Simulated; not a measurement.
# CH5NOSiTe: energies of removing a hydrogen, by script

A script is to give energies of removing a hydrogen; the system is CH5NOSiTe. SMILES: OC1([TeH])N[SiH2]1.

Program: an electronic-structure code, driven from Python. Level of theory: PBE+D4/def2-SVP. These are calculated values, not measurements.

**1. Starting point**

Bond lengths: O1–C2 1.333 Å, C2–Te3 2.148 Å, C2–N4 1.504 Å, C2–Si5 1.809 Å, N4–Si5 1.879 Å, O1–H6 1.033 Å, Te3–H7 1.729 Å, N4–H8 1.059 Å, Si5–H9 1.529 Å, Si5–H10 1.467 Å. Angles (14 of 17 angles, heavy atoms first): O1–C2–Te3 118.4°, O1–C2–N4 114.7°, O1–C2–Si5 114.7°, Te3–C2–N4 113.6°, Te3–C2–Si5 117.1°, N4–C2–Si5 68.4°, C2–N4–Si5 63.5°, C2–Si5–N4 48.1°, C2–O1–H6 108.6°, C2–Te3–H7 90.3°, C2–N4–H8 106.7°, Si5–N4–H8 105.3°, C2–Si5–H9 118.3°, C2–Si5–H10 119.5°.

No structure file is read: the coordinates are typed or built in the script.

**2. The code**

The input, ch5nosite_bde.py:

```python
# -*- coding: utf-8 -*-
"""Cost of removing each kind of hydrogen from CH5NOSiTe, fragments frozen."""

import dft as az

BASIS_SET = "def2-SVP"
XC = "PBE"
DISPERSION = "d4"


def energy(molecule, charge=0, unpaired=0):
    calc = molecule.calculation().basis(gaussian=BASIS_SET).functional(XC, dispersion=DISPERSION)
    if charge:
        calc = calc.charge(charge)
    if unpaired:
        calc = calc.spin("collinear", total=unpaired)
    return calc.run().report["free_energy_ev"]

def without(molecule, index):
    rest = az.Crystal.molecule()
    for i, site in enumerate(molecule.cartesian_sites):
        if i != index:
            rest = rest.atom(site.symbol, site.position_ang)
    return rest


def main():
    geometry_ang = [
        ("O", (-1.3455, 0.6809, -0.2327)),
        ("C", (-0.267, -0.102, -0.226)),
        ("Te", (0.0136, -1.4692, -1.8591)),
        ("N", (1.0002, 0.5792, 0.2139)),
        ("Si", (0.2531, -0.6581, 1.4145)),
        ("H", (-1.3449, 1.2343, -1.1046)),
        ("H", (0.1638, -0.1417, -2.9564)),
        ("H", (0.7206, 1.5318, 0.5835)),
        ("H", (-0.2765, 0.0937, 2.6366)),
        ("H", (1.1656, -1.8002, 1.5332)),
    ]
    system = az.Crystal.molecule()
    for symbol, xyz in geometry_ang:
        system = system.atom(symbol, xyz)

    whole = energy(system, 0)
    hydrogen = energy(az.Crystal.molecule().atom("H", (0, 0, 0)), 0, 1)
    print(f"E(molecule) = {whole:.5f} eV, E(H) = {hydrogen:.5f} eV")
    for index in [5, 6, 7]:
        radical = energy(without(system, index), 0, 1)
        print(f"H{index}: homolysis {(radical + hydrogen - whole):.3f} eV")
        anion = energy(without(system, index), -1)
        print(f"H{index}: loss of a proton {(anion - whole):.3f} eV")


if __name__ == "__main__":
    main()
```

**3. The calls as engine input**

The engine receives this input (first run):

```yaml
crystal:
  periodic: [false, false, false]
  atoms:
    - { symbol: O, position_ang: [-1.3455, 0.6809, -0.2327] }
    - { symbol: C, position_ang: [-0.267, -0.102, -0.226] }
    - { symbol: Te, position_ang: [0.0136, -1.4692, -1.8591] }
    - { symbol: "N", position_ang: [1.0002, 0.5792, 0.2139] }
    - { symbol: Si, position_ang: [0.2531, -0.6581, 1.4145] }
    - { symbol: H, position_ang: [-1.3449, 1.2343, -1.1046] }
    - { symbol: H, position_ang: [0.1638, -0.1417, -2.9564] }
    - { symbol: H, position_ang: [0.7206, 1.5318, 0.5835] }
    - { symbol: H, position_ang: [-0.2765, 0.0937, 2.6366] }
    - { symbol: H, position_ang: [1.1656, -1.8002, 1.5332] }
basis:
  gaussian:
    orbitals: def2-SVP
hamiltonian:
  xc: pbe
  dispersion: d4
```

**4. The run**

On the command line:

```sh
> python ch5nosite_bde.py
```

The log of the run:

```text
E(molecule) = -19808.73249 eV, E(H) = -13.56840 eV
H5: homolysis 3.586 eV
H5: loss of a proton 15.280 eV
H6: homolysis 2.943 eV
H6: loss of a proton 14.693 eV
H7: homolysis 4.195 eV
H7: loss of a proton 16.410 eV
```

It took 55 s on 1 thread of Arm Neoverse V1, shared host; peak memory 0.32 GiB.

**5. What changed from run to run**

The engine's inputs for some of the other runs:

Run 2, against run 1:

```diff
@@ -4,10 +4 @@
-    - { symbol: O, position_ang: [-1.3455, 0.6809, -0.2327] }
-    - { symbol: C, position_ang: [-0.267, -0.102, -0.226] }
-    - { symbol: Te, position_ang: [0.0136, -1.4692, -1.8591] }
-    - { symbol: "N", position_ang: [1.0002, 0.5792, 0.2139] }
-    - { symbol: Si, position_ang: [0.2531, -0.6581, 1.4145] }
-    - { symbol: H, position_ang: [-1.3449, 1.2343, -1.1046] }
-    - { symbol: H, position_ang: [0.1638, -0.1417, -2.9564] }
-    - { symbol: H, position_ang: [0.7206, 1.5318, 0.5835] }
-    - { symbol: H, position_ang: [-0.2765, 0.0937, 2.6366] }
-    - { symbol: H, position_ang: [1.1656, -1.8002, 1.5332] }
+    - { symbol: H, position_ang: [0.0, 0.0, 0.0] }
@@ -19,0 +11,3 @@
+magnetization:
+  spin_polarized: true
+  initial_magnetization: 1.0
```

Run 4, against run 1:

```diff
@@ -9 +8,0 @@
-    - { symbol: H, position_ang: [-1.3449, 1.2343, -1.1046] }
@@ -19,0 +19 @@
+total_charge: -1.0
```

Run 7, against run 1:

```diff
@@ -11 +10,0 @@
-    - { symbol: H, position_ang: [0.7206, 1.5318, 0.5835] }
@@ -19,0 +19,3 @@
+magnetization:
+  spin_polarized: true
+  initial_magnetization: 1.0
```

**6. What the script built**

Run 8 starts from these 9 atoms:

```xyz
9

O    -1.345    0.681   -0.233
C    -0.267   -0.102   -0.226
Te    0.014   -1.469   -1.859
N     1.000    0.579    0.214
Si    0.253   -0.658    1.415
H    -1.345    1.234   -1.105
H     0.164   -0.142   -2.956
H    -0.277    0.094    2.637
H     1.166   -1.800    1.533
```

Lines on the test bed's own set-up are left out of the output.

A comment line of the script is reworded here; the code is as run.

**7. What each run gave**

The 8 runs, in the order started:

```csv
run,system,unpaired or total moment,energy (eV),<S²>,SCF cycles,CPU time (s)
1,CH5NOSiTe,not set,-19808.7325,0.00,20,3.5
2,H,1,-13.5684,0.75,6,0.04
3,CH4NOSiTe,1,-19791.5778,0.75,46,12
4,"CH4NOSiTe, charge -1",not set,-19793.4520,0.00,21,3.3
5,CH4NOSiTe,1,-19792.2212,0.75,60,20
6,"CH4NOSiTe, charge -1",not set,-19794.0398,0.00,19,3.2
7,CH4NOSiTe,1,-19790.9693,0.76,31,8.7
8,"CH4NOSiTe, charge -1",not set,-19792.3223,0.00,21,3.2
```

Totals carry meaning only in balanced differences at one level of theory.

**8. Outcome**

| quantity | value |
| --- | --- |
| weakest bond to hydrogen among those tried (homolysis) | H6 (counted from 0), 2.943 eV |
| easiest loss of a proton among those tried | H6, 14.693 eV |
| runs compared | 8 |

**Reading.** The fragments aren't relaxed and zero-point energy is left out, so these aren't bond dissociation enthalpies. Losing a bare proton in the gas phase costs far more than homolysis, as charges must be parted. All 8 runs converged (6 to 60 cycles). The geometry is a force-field or estimated start, not a minimum of this method, and the basis set is short of its limit. All parts are taken at fixed geometry, without zero-point energy. def2 sets replace the cores of elements past krypton by effective core potentials. The spin-orbit lowering of heavy atoms is left out. Anions want diffuse functions, which this basis lacks.
